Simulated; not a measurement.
Write a Python script for the program's Python interface that makes energies of removing a hydrogen of CH6AsNO, SMILES OCN[AsH2]. Use (for the species named): r2scan0, def2-TZVP basis, multiplicity 1.

Contents of `ch6asno.xyz`:
```text
10

O    -0.83320    1.64370   -0.69670
C    -0.10610    0.72010   -0.05970
N    -0.49420   -0.60840   -0.55760
As    0.63280   -1.93780    0.36540
H    -1.80770    1.56270   -0.39420
H     0.96730    0.95080   -0.27320
H    -0.23720    0.79440    1.04410
H    -0.15770   -0.64980   -1.56050
H     0.21430   -1.37610    1.83150
H     1.90470   -1.15070    0.30380
```

Script `bde_ch6asno.py`:
```python
"""X-H bond energies and deprotonation of CH6AsNO without relaxation."""

from dataclasses import dataclass

import dft as az


@dataclass(frozen=True)
class Options:
    basis_set: str = "def2-TZVP"
    xc: str = "r2scan0"


opts = Options()


def single_point(molecule, charge=0, unpaired=0):
    calc = molecule.calculation().basis(gaussian=opts.basis_set).functional(opts.xc)
    if charge:
        calc = calc.charge(charge)
    if unpaired:
        calc = calc.spin("collinear", total=unpaired)
    report = calc.run(threads=1).report
    if report["published_state_doubts"]:
        print("  doubts:", report["published_state_doubts"])
    return report["free_energy_ev"]

def without(molecule, index):
    rest = az.Crystal.molecule()
    for i, site in enumerate(molecule.cartesian_sites):
        if i != index:
            rest = rest.atom(site.symbol, site.position_ang)
    return rest


def main() -> None:
    geometry = az.Crystal.molecule_from_extxyz("ch6asno.xyz")

    whole = single_point(geometry, 0)
    hydrogen = single_point(az.Crystal.molecule().atom("H", (0, 0, 0)), 0, 1)
    print(f"E(molecule) = {whole:.5f} eV, E(H) = {hydrogen:.5f} eV")
    for index in [4, 6, 7]:
        radical = single_point(without(geometry, index), 0, 1)
        print(f"H{index}: homolysis {23.060548 * (radical + hydrogen - whole):.1f} kcal/mol")
        anion = single_point(without(geometry, index), -1)
        print(f"H{index}: loss of a proton {23.060548 * (anion - whole):.1f} kcal/mol")


if __name__ == "__main__":
    main()
```

```console
$ python bde_ch6asno.py
E(molecule) = -65510.23293 eV, E(H) = -13.60215 eV
H4: homolysis 102.2 kcal/mol
H4: loss of a proton 380.0 kcal/mol
H6: homolysis 101.1 kcal/mol
H6: loss of a proton 425.4 kcal/mol
H7: homolysis 100.3 kcal/mol
H7: loss of a proton 389.9 kcal/mol
```

Notes:
- Total energies depend on the basis set; only differences at equal settings carry meaning.
- The geometry is a force-field or estimated start, not a minimum of this method, and the basis set is short of its limit. All parts are taken at fixed geometry, without zero-point energy.
- Anions want diffuse functions, which this basis lacks.
- Finished in 2.7 min on 1 thread of Arm Neoverse V2 (shared host), peak memory 0.83 GiB.

(Lines on the test bed's own set-up are left out of the output.)
